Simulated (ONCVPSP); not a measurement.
# Pseudopotential generation for nickel: ONCV, PBEsol

Do these settings give a usable potential? It is generated, then checked for transferability, scattering, ghosts and hardness.

Program: ONCVPSP 4.0.1.1 (patched build). Reference atom: PBEsol, scalar-relativistic, spherical and spin-unpolarised. All values are calculated.

## Step 1: Starting point

The settings as typed:

```
element                 : nickel (Ni, Z = 28)
type                    : optimised norm-conserving Vanderbilt (ONCV)
frozen core             : [Ne]
valence charge          : 18
reference configuration : 3s2 3p6 3d8 4s2
partial waves           : 3s+4s: rc 1.40 bohr, ncon 4, nbas 7, qcut 6.9 1/bohr, 2 projectors; 3p: rc 0.75 bohr, ncon 4, nbas 8, qcut 12.8 1/bohr, 3 projectors, debl 3.2 Ha; 3d: rc 1.35 bohr, ncon 4, nbas 9, qcut 11.2 1/bohr, 3 projectors, debl 1.1 Ha
local potential         : polynomial inside 0.70 bohr (lpopt 5, dvloc0 4 Ha)
core correction         : Teter function, fcfact 3.75, rcfact 1.55
```

The outer shells as boxes (Hund's rule for the drawing; the calculation is spin-unpolarised):

```
[Ne] core
3s [↑↓]
3p [↑↓][↑↓][↑↓]
3d [↑↓][↑↓][↑↓][↑ ][↑ ]
4s [↑↓]
```

The nodes and maxima of the atom's own shells, from an earlier all-electron run, set the scale for the radii.

All-electron outer shells of the reference configuration (PBEsol, scalar-relativistic, ld1.x):

```csv
shell,level (eV),outermost node (bohr),outermost maximum (bohr)
2p,-844.17,–,0.16
3s,-110.78,0.30,0.64
3p,-71.25,0.27,0.65
3d,-8.90,–,0.63
4s,-5.66,0.92,2.24
4p,-1.19,1.00,3.14
```

## Step 2: Generation

The input, Ni.dat:

```
# ATOM AND REFERENCE CONFIGURATION
# atsym  z   nc   nv     iexc    psfile
  Ni 28.00    3    4  -116133      upf
#
#   n    l    f
    1    0    2.00
    2    0    2.00
    2    1    6.00
    3    0    2.00
    3    1    6.00
    3    2    8.00
    4    0    2.00
#
# PSEUDOPOTENTIAL AND OPTIMIZATION
# lmax
    2
#
#   l,   rc,      ep,       ncon, nbas, qcut
    0    1.40    0.00    4    7    6.90
    1    0.75    0.00    4    8   12.80
    2    1.35    0.00    4    9   11.20
#
# LOCAL POTENTIAL
# lloc, lpopt,  rc(5),   dvloc0
    4    5    0.70    4.00
#
# VANDERBILT-KLEINMAN-BYLANDER PROJECTORs
# l, nproj, debl
    0    2    2.70
    1    3    3.20
    2    3    1.10
#
# MODEL CORE CHARGE
# icmod, fcfact, rcfact
    3    3.75    1.55
#
# LOG DERIVATIVE ANALYSIS
# epsh1, epsh2, depsh
   -6.00    5.00    0.04
#
# OUTPUT GRID
# rlmax, drl
    6.00    0.01
#
# TEST CONFIGURATIONS
# ncnf
    4
# nvcnf
#   n    l    f
    4
    3    0    2.00
    3    1    6.00
    3    2    8.00
    4    0    1.00
#
    4
    3    0    2.00
    3    1    6.00
    3    2    8.00
    4    0    0.00
#
    4
    3    0    2.00
    3    1    6.00
    3    2    7.00
    4    0    0.00
#
    4
    3    0    2.00
    3    1    5.00
    3    2    8.00
    4    0    2.00
#
```

On the command line:

```bash
$ oncvpsp.x < Ni.dat > Ni.out
```

The output, Ni.out (without the consistency checks and plot data):

```text
ONCVPSP  (Optimized Norm-Conservinng Vanderbilt PSeudopotential)
scalar-relativistic version 4.0.1.1, modified

#   n    l    f        energy (Ha)
    1    0    2.00    -3.0150409E+02
    2    0    2.00    -3.6045957E+01
    2    1    6.00    -3.1022624E+01
    3    0    2.00    -4.0709978E+00
    3    1    6.00    -2.6185621E+00
    3    2    8.00    -3.2709799E-01
    4    0    2.00    -2.0809704E-01

Reference configufation results
  iterations    31
  all-electron total energy (Ha)   -1.51923584D+03

Begin loop to  construct optimized pseudo wave functions
and semi-local pseudopoentials for all angular momenta

Calculating optimized projector #   1

 for l=   0

    Fraction of norm inside rc  0.975457
    Optimizing pswf for qcut=   6.91 a_B^-1,  ecut=  23.85 Ha
    Residual kinetic energy error=  1.65D-05 Ha

    Energy error per electron        Cutoff
         Ha          eV             Ha
         0.01000     0.27211       11.84
         0.00100     0.02721       15.26
         0.00010     0.00272       17.95
         0.00001     0.00027       39.98

Calculating optimized projector #   2

 for l=   0

    Fraction of norm inside rc  0.060803
    Optimizing pswf for qcut=   6.91 a_B^-1,  ecut=  23.85 Ha
    Residual kinetic energy error=  8.93D-05 Ha

    Energy error per electron        Cutoff
         Ha          eV             Ha
         0.01000     0.27211        8.31
         0.00100     0.02721       11.81
         0.00010     0.00272       23.11
         0.00001     0.00027       74.95

   Wellstate for l =  1  n =  4
     eigenvalue =   0.5814
     asymptotic potential =   1.0814
     half-point radius =  2.3345

   Wellstate for l =  1  n =  5
     eigenvalue =   3.7814
     asymptotic potential =   4.2814
     half-point radius =  2.1281

Calculating optimized projector #   1

 for l=   1

    Fraction of norm inside rc  0.518952
    Optimizing pswf for qcut=  12.81 a_B^-1,  ecut=  82.07 Ha
    Residual kinetic energy error=  3.32D-04 Ha

    Energy error per electron        Cutoff
         Ha          eV             Ha
         0.01000     0.27211       31.20
         0.00100     0.02721       70.59
         0.00010     0.00272      188.05
         0.00001     0.00027      353.84

Calculating optimized projector #   2

 for l=   1

    Fraction of norm inside rc  0.052535
    Optimizing pswf for qcut=  12.81 a_B^-1,  ecut=  82.07 Ha
    Residual kinetic energy error=  5.73D-05 Ha

    Energy error per electron        Cutoff
         Ha          eV             Ha
         0.01000     0.27211       25.08
         0.00100     0.02721       35.84
         0.00010     0.00272       76.21
         0.00001     0.00027      274.04

Calculating optimized projector #   3

 for l=   1

    Fraction of norm inside rc  0.040610
    Optimizing pswf for qcut=  12.81 a_B^-1,  ecut=  82.07 Ha
    Residual kinetic energy error=  1.36D-04 Ha

    Energy error per electron        Cutoff
         Ha          eV             Ha
         0.01000     0.27211       27.42
         0.00100     0.02721       39.31
         0.00010     0.00272      113.79
         0.00001     0.00027      290.43

   Wellstate for l =  2  n =  4
     eigenvalue =   0.7729
     asymptotic potential =   1.2729
     half-point radius =  3.3990

   Wellstate for l =  2  n =  5
     eigenvalue =   1.8729
     asymptotic potential =   2.3729
     half-point radius =  3.6930

Calculating optimized projector #   1

 for l=   2

    Fraction of norm inside rc  0.784286
    Optimizing pswf for qcut=  11.19 a_B^-1,  ecut=  62.59 Ha
    Residual kinetic energy error=  1.47D-05 Ha

    Energy error per electron        Cutoff
         Ha          eV             Ha
         0.01000     0.27211       44.34
         0.00100     0.02721       51.73
         0.00010     0.00272       57.55
         0.00001     0.00027       72.26

Calculating optimized projector #   2

 for l=   2

    Fraction of norm inside rc  0.095131
    Optimizing pswf for qcut=  11.19 a_B^-1,  ecut=  62.59 Ha
    Residual kinetic energy error=  1.10D-05 Ha

    Energy error per electron        Cutoff
         Ha          eV             Ha
         0.01000     0.27211       40.91
         0.00100     0.02721       50.02
         0.00010     0.00272       56.82
         0.00001     0.00027       64.03

Calculating optimized projector #   3

 for l=   2

    Fraction of norm inside rc  0.069984
    Optimizing pswf for qcut=  11.19 a_B^-1,  ecut=  62.59 Ha
    Residual kinetic energy error=  2.94D-05 Ha

    Energy error per electron        Cutoff
         Ha          eV             Ha
         0.01000     0.27211       42.54
         0.00100     0.02721       51.98
         0.00010     0.00272       59.17
         0.00001     0.00027       72.71

Construct Vanderbilt / Kleinmman-Bylander projectors

B matrix Hermiticity error, ll=   0
   1   2    4.1195E-04

  Orthonormal projector coefficients  1.4392E+01  2.0624E+00

B matrix Hermiticity error, ll=   1
   1   2    4.9910E-04
   1   3   -1.0097E-03
   2   3    1.8862E-04

  Orthonormal projector coefficients -2.1451E+03  9.9921E+00  1.2163E+00

B matrix Hermiticity error, ll=   2
   1   2    1.2582E-04
   1   3   -2.1236E-04
   2   3    5.0464E-05

  Orthonormal projector coefficients -2.9491E+02 -5.9339E+00 -2.7727E+00

Model core correction analysis
  based on d2Exc/dn_idn_j

d2excae - all-electron derivatives

   -4.268881D-02   -3.978022D-02   -2.924154D-02   -1.881640D-03
   -3.978040D-02   -3.827555D-02   -2.886828D-02   -2.273744D-03
   -2.924192D-02   -2.886851D-02   -2.659900D-02   -6.760615D-03
   -1.881595D-03   -2.273618D-03   -6.759041D-03   -3.281334D-02

d2excps - pseudofunction derivatives with no core correction

   -5.624760D-02   -4.206442D-02   -2.962261D-02   -2.940232D-03
   -4.206561D-02   -4.031128D-02   -3.137278D-02   -2.421392D-03
   -2.962268D-02   -3.137297D-02   -2.819160D-02   -6.618210D-03
   -2.941217D-03   -2.421274D-03   -6.616633D-03   -3.287978D-02

rms 2nd derivative error    3.675323E-03

rmatch, rhocmatch    0.3780   56.4258

Teter function model core charge with specified parameters

d2excps - pseudofunction derivatives with core correction

   -3.962968D-02   -3.611256D-02   -2.734010D-02   -1.915033D-03
   -3.611251D-02   -3.667996D-02   -2.972230D-02   -2.083380D-03
   -2.734014D-02   -2.972240D-02   -2.742113D-02   -6.491583D-03
   -1.914973D-03   -2.083244D-03   -6.490004D-03   -3.281608D-02

rms 2nd derivative error    1.739170E-03

Pseudoatom total energy -167.569198

Diagnostic tests using Vanderbilt-Kleinman-Bylander pseudopotentials
  1 or more projectors used as specified by nproj input data

   l    rcore       rmatch      e in        delta e   norm test  slope test

   0   1.4009017   1.4434361  -4.0709978   0.0000057   1.0002227   1.0001964
   0   1.4009017   1.4434361  -0.2080970   0.0000034   1.0000308   1.0000236

   1   0.7519997   0.7748320  -2.6185621  -0.0000685   1.0002062   1.0003155
   1   0.7519997   0.7748320   0.5814380   0.0000740   1.0005337   1.0005337
   1   0.7519997   0.7748320   3.7814380   0.0000980   1.0007207   1.0007207

   2   1.3515116   1.3925464  -0.3270980   0.0000048   1.0001443   1.0001664
   2   1.3515116   1.3925464   0.7729020   0.0000019   1.0002590   1.0002590
   2   1.3515116   1.3925464   1.8729020   0.0000489   1.0002514   1.0002514

 Testing for bound ghosts
   n   l    E NL Schr. Eq   E Basis Diag.   E Cutoff

   1   0       -4.070992       -4.070973     97.19
   2   0       -0.208094       -0.117547     97.19

       1                    -1827.426125    697.09  WARNING - GHOST(-)
   2   1       -2.618631       -2.606975    697.09

       2                     -190.292891    303.54  WARNING - GHOST(-)
   3   2       -0.327093       -0.323956    303.54

 Testing for highly-localized positive-energy ghosts
       l    <radius>/rc     E Basis Diag.   E Cutoff

       1        0.725405      150.553800    697.09  WARNING - GHOST(+)

       1        0.756438      265.059914    697.09  WARNING - GHOST(+)

       2        0.632825       51.576743    303.54  WARNING - GHOST(+)

       2        0.933424      111.255980    303.54  WARNING - GHOST(+)

       2        0.738196      162.602175    303.54  WARNING - GHOST(+)

Test configuration 0

   n   l     f        eae           eps        diff
   1   0  2.0000 -301.50409289
   2   0  2.0000  -36.04595739
   2   1  6.0000  -31.02262425
   3   0  2.0000   -4.07099776   -4.07099206    5.69D-06
   3   1  6.0000   -2.61856205   -2.61863056   -6.85D-05
   3   2  8.0000   -0.32709799   -0.32709316    4.84D-06
   4   0  2.0000   -0.20809704   -0.20809360    3.44D-06

    Total energies and differences
      AE_ref= -1.51923584D+03  AE_tst= -1.51923584D+03  dif=  0.00D+00
      PS_ref= -1.67569198D+02  PS_tst= -1.67569198D+02  dif=  1.71D-13
      PSP excitation error= -1.71D-13

Test configuration 1

   n   l     f        eae           eps        diff
   1   0  2.0000 -301.84076310
   2   0  2.0000  -36.37529413
   2   1  6.0000  -31.35257772
   3   0  2.0000   -4.40592003   -4.40644725   -5.27D-04
   3   1  6.0000   -2.95400625   -2.95414783   -1.42D-04
   3   2  8.0000   -0.65982914   -0.66017735   -3.48D-04
   4   0  1.0000   -0.48425497   -0.48416516    8.98D-05

    Total energies and differences
      AE_ref= -1.51923584D+03  AE_tst= -1.51889271D+03  dif=  3.43D-01
      PS_ref= -1.67569198D+02  PS_tst= -1.67226069D+02  dif=  3.43D-01
      PSP excitation error=  6.31D-06

Test configuration 2

   n   l     f        eae           eps        diff
   1   0  2.0000 -302.23184236
   2   0  2.0000  -36.75496809
   2   1  6.0000  -31.73320281
   3   0  2.0000   -4.79274460   -4.79444977   -1.71D-03
   3   1  6.0000   -3.34120912   -3.34166745   -4.58D-04
   3   2  8.0000   -1.04147512   -1.04245460   -9.79D-04

    Total energies and differences
      AE_ref= -1.51923584D+03  AE_tst= -1.51825836D+03  dif=  9.77D-01
      PS_ref= -1.67569198D+02  PS_tst= -1.66591822D+02  dif=  9.77D-01
      PSP excitation error=  1.03D-04

Test configuration 3

   n   l     f        eae           eps        diff
   1   0  2.0000 -302.98356898
   2   0  2.0000  -37.52766068
   2   1  6.0000  -32.50392377
   3   0  2.0000   -5.52157176   -5.52464171   -3.07D-03
   3   1  6.0000   -4.06174897   -4.06228657   -5.38D-04
   3   2  7.0000   -1.72832343   -1.72593324    2.39D-03

    Total energies and differences
      AE_ref= -1.51923584D+03  AE_tst= -1.51688258D+03  dif=  2.35D+00
      PS_ref= -1.67569198D+02  PS_tst= -1.65216172D+02  dif=  2.35D+00
      PSP excitation error=  2.39D-04

Test configuration 4

   n   l     f        eae           eps        diff
   1   0  2.0000 -302.30514820
   2   0  2.0000  -36.73800898
   2   1  6.0000  -31.72684620
   3   0  2.0000   -4.70113573   -4.71545170   -1.43D-02
   3   1  5.0000   -3.24159626   -3.24721820   -5.62D-03
   3   2  8.0000   -0.91226575   -0.91259854   -3.33D-04
   4   0  2.0000   -0.55585462   -0.55614829   -2.94D-04

    Total energies and differences
      AE_ref= -1.51923584D+03  AE_tst= -1.51631812D+03  dif=  2.92D+00
      PS_ref= -1.67569198D+02  PS_tst= -1.64647799D+02  dif=  2.92D+00
      PSP excitation error= -3.68D-03
```

It took 8.5 s on 1 thread of Neoverse-N1, shared host.

All-electron and pseudo partial waves u(r) = r·R(r), from the program's wave files:

```tsv
r (bohr)	3s AE	3s PS	3p AE	3p PS
0.070	0.0042	0.2192	-0.4540	0.0356
0.140	-0.6374	0.4296	-0.6356	0.1378
0.210	-0.5917	0.6232	-0.3797	0.2953
0.280	-0.1510	0.7929	0.0549	0.4918
0.350	0.3649	0.9331	0.4826	0.7026
0.420	0.7941	1.0400	0.8202	0.8996
0.490	1.0856	1.1118	1.0473	1.0603
0.560	1.2447	1.1491	1.1737	1.1694
0.630	1.2974	1.1537	1.2196	1.2172
0.700	1.2746	1.1293	1.2074	1.2071
0.770	1.2035	1.0807	1.1566	1.1563
0.840	1.1047	1.0131	1.0818	1.0816
0.910	0.9932	0.9320	0.9944	0.9942
0.980	0.8791	0.8426	0.9021	0.9020
1.050	0.7688	0.7497	0.8101	0.8100
1.120	0.6659	0.6575	0.7217	0.7216
1.190	0.5724	0.5695	0.6388	0.6387
1.260	0.4890	0.4883	0.5626	0.5625
1.330	0.4156	0.4154	0.4934	0.4933
1.400	0.3517	0.3516	0.4312	0.4311
1.470	0.2966	0.2966	0.3757	0.3756
1.540	0.2494	0.2493	0.3266	0.3265
1.610	0.2091	0.2091	0.2833	0.2833
1.680	0.1750	0.1750	0.2454	0.2453
1.750	0.1462	0.1461	0.2122	0.2121
1.820	0.1219	0.1219	0.1832	0.1832
```

Densities times 4π (e/bohr³); a dash where the program caps the true core:

```tsv
r (bohr)	pseudo valence	true core	model core
0.070	22.52	–	202.2
0.210	33.24	–	140.2
0.350	51.46	89.57	65.56
0.490	61.11	8.448	19.27
0.630	52.25	0.7349	3.004
0.770	33.65	0.06262	0.142
0.910	18.41	0.00539	0.001609
1.050	9.574	0.0004684	0.002264
1.190	5.155	4.122e-05	2.217e-05
1.330	2.971	3.658e-06	0.0001539
1.470	1.82	3.477e-07	6.227e-07
1.610	1.184	0	1.933e-05
1.750	0.8146	0	8.06e-08
```

## Step 3: Transferability, from the output's test configurations

Excitation and ionisation energies from 3s2 3p6 3d8 4s2, with the error of the potential.

| valence configuration | charge | ΔE all-electron (eV) | error AE − PS (meV) |
| --- | --- | --- | --- |
| 3s2 3p6 3d8 4s1 | +1 | 9.337 | +0.2 |
| 3s2 3p6 3d8 4s0 | +2 | 26.599 | +2.8 |
| 3s2 3p6 3d7 4s0 | +3 | 64.036 | +6.5 |
| 3s2 3p5 3d8 4s2 | +1 | 79.395 | -100 |

## Step 4: Does it scatter like the atom?

Taken from the files of the generation run. The phase is arctan(r·R′/R) of the radial function R, unwrapped, with energies in Ha. A pole is an energy at which the radial function vanishes at the test radius. The pseudo phase is shifted by a multiple of π to meet the all-electron one at the reference energy. Levels narrower than the energy grid can be missing from the poles. The last column is the largest difference on the grid between −0.5 and +0.5 Ha.

| channel | radius (bohr) | reference (Ha) | poles AE | poles PS | window around the reference with phases within 0.05 rad (Ha) | largest difference near zero (rad) |
| --- | --- | --- | --- | --- | --- | --- |
| s | 1.42 | -0.21 | -3.77 | -3.77 | the whole range | 0.000 |
| p | 0.76 | -2.62 | none | none | the whole range | 0.000 |
| d | 1.37 | -0.33 | 0.41 | 0.41 | the whole range | 0.000 |

Phases (rad) along the scan:

```tsv
E (Ha)	s AE	s PS	d AE	d PS
-5.96	1.199	1.199	1.303	1.303
-5.40	1.107	1.107	1.285	1.285
-4.84	0.817	0.817	1.264	1.264
-4.28	-0.948	-0.949	1.236	1.236
-3.72	-1.594	-1.594	1.200	1.200
-3.16	-1.744	-1.744	1.150	1.151
-2.60	-1.831	-1.831	1.075	1.075
-2.04	-1.908	-1.908	0.944	0.945
-1.48	-1.997	-1.997	0.657	0.658
-0.92	-2.116	-2.116	-0.145	-0.145
-0.36	-2.300	-2.300	-1.110	-1.110
0.20	-2.612	-2.612	-1.490	-1.490
0.76	-3.118	-3.119	-1.677	-1.677
1.32	-3.673	-3.675	-1.821	-1.821
1.88	-4.045	-4.049	-1.979	-1.979
2.44	-4.259	-4.263	-2.212	-2.212
3.00	-4.389	-4.393	-2.636	-2.635
3.56	-4.474	-4.480	-3.322	-3.320
4.12	-4.535	-4.542	-3.894	-3.893
4.68	-4.582	-4.590	-4.196	-4.194
```

## Step 5: Plane-wave cutoff and ghosts

From the same output: the cutoffs (Ha) at which the residual kinetic energy of the hardest occupied pseudo-wave falls to 1 and 0.1 mHa per electron are 71 Ha and 188 Ha.

The program's own ghost test: GHOST(-) flagged for p at -49726.8 eV, d at -5178.1 eV; GHOST(+) flagged for p at 4096.8 eV, p at 7212.6 eV, d at 1403.5 eV, d at 3027.4 eV, d at 4424.6 eV.

Cutoff (Ha) at which the first wave of each channel reaches a given error (Ha per electron):

```tsv
error	s	p	d
1.0e-02	11.8	31.2	44.3
3.2e-03	13.6	56.6	48.3
1.0e-03	15.3	70.6	51.7
3.2e-04	16.6	83.0	54.9
1.0e-04	17.9	188.0	57.5
3.2e-05	19.9	317.9	60.2
1.0e-05	40.0	353.8	72.3
```

## Step 6: What came out

| quantity | value |
| --- | --- |
| cutoffs for 1 and 0.1 mHa per electron, occupied waves | 71 Ha and 188 Ha |
| bound ghosts | p at -49726.80 eV, d at -5178.13 eV |
| GHOST(+) flags | p at 4097 eV, p at 7213 eV, d at 1403 eV, d at 3027 eV and 1 more |
| largest test error (AE − PS) | -100 meV, for 3s2 3p5 3d8 4s2 |
| largest phase difference near zero energy, channels read | 0.000 rad |
| rms error of d²Exc/dn², without and with the model core | 3.68 and 1.74 mHa |

In words: It has a bound ghost (p, d), a state that the atom doesn't have, and that rules the file out. The worst unpolarised test, 3s2 3p5 3d8 4s2, is off by 100 meV on 79.4 eV; by total energies transferability rates as fair for so large an energy. That test lies far up in energy; among those under 40 eV, nearer to bonding, the largest error is 2.8 meV. By its cutoff, 71 Ha for the looser tolerance, it is very hard. The tighter tolerance needs 188 Ha, and converged work needs a cutoff nearer that. At the looser tolerance the 3p wave is the slowest; 3d needs 52 Ha. Near zero energy the phases of the channels with partial waves agree within 0.001 rad. The program also flags highly localised states, GHOST(+) (p, d). These are tests on the free atom; a crystal test is still owed.
